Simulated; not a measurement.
# C₂H₄FSi+: an energy map over two coordinates

The runs use an electronic-structure code; RKS PBE0-D4/def2-TZVP.

### Step 1. The system as given

8 atoms, charge 1, spin multiplicity 1.

Atoms are counted from 1 here; the program's logs count them from 0.

Bond lengths: C1–C2 1.366 Å, C1–H5 1.105 Å, C1–H6 1.102 Å, C2–F3 1.327 Å, C2–Si4 1.832 Å, Si4–H7 1.490 Å, Si4–H8 1.490 Å. Angles: C2–C1–H5 120.5°, C2–C1–H6 121.2°, H5–C1–H6 118.3°, C1–C2–F3 121.8°, C1–C2–Si4 119.9°, F3–C2–Si4 118.3°, C2–Si4–H7 117.1°, C2–Si4–H8 121.0°, H7–Si4–H8 121.9°.

Geometry (Å):

```xyz
8
charge 1, multiplicity 1
C    -0.4823    1.2828   -0.0605
C     0.1188    0.2316    0.5726
F     0.5325    0.3170    1.8311
Si    0.3717   -1.3478   -0.3205
H    -0.6386    2.2405    0.4679
H    -0.8214    1.2010   -1.1055
H    -0.1031   -1.4146   -1.7310
H     1.0224   -2.5105    0.3460
```

This geometry comes from a loose relaxation at PBE in a small basis, which is not shown.

### Step 3. Plan of the scan

- umbrella angle at Si4 (between each of its bonds and their common axis; 90 is planar): 11 values from 66.0 to 114.0 °
- change of the bonds Si4–C2, Si4–H7, Si4–H8, all alike: 11 values from −0.174 to 0.269 Å

Nothing else is relaxed (all other coordinates rigid). Energies count from the relaxed molecule at the same level. Points are written as (first, second).

(The set-up runs are not shown.)

### Step 4. Point (75.6°, −0.174 Å)

File input.yaml:

```yaml
crystal:
  periodic: [false, false, false]
  atoms:
    - { symbol: C, position_ang: [-0.945214, 0.863017, -0.000759] }
    - { symbol: C, position_ang: [-0.211771, -0.093383, 0.592736] }
    - { symbol: F, position_ang: [0.054326, -0.064108, 1.88671] }
    - { symbol: Si, position_ang: [0.364129, -1.322428, -0.312923] }
    - { symbol: H, position_ang: [-1.34742, 1.698757, 0.566029] }
    - { symbol: H, position_ang: [-1.151549, 0.819306, -1.064169] }
    - { symbol: H, position_ang: [-0.329309, -1.464984, -1.399492] }
    - { symbol: H, position_ang: [0.62345, -2.420051, 0.32893] }
total_charge: 1
basis:
  gaussian: { orbitals: def2-TZVP }
hamiltonian:
  xc: pbe0
  dispersion: d4
output:
  forces: true
```

Launch:

```
$ dft run input.yaml --threads 1 --pin off --max-ram 2560MiB --backend cpu --events-out ev --progress --plain --runs-dir out
```

What time and memory should one allow on 1 thread of Arm Neoverse V1, shared host?

About 5.2 s, with a peak of 0.27 GiB.
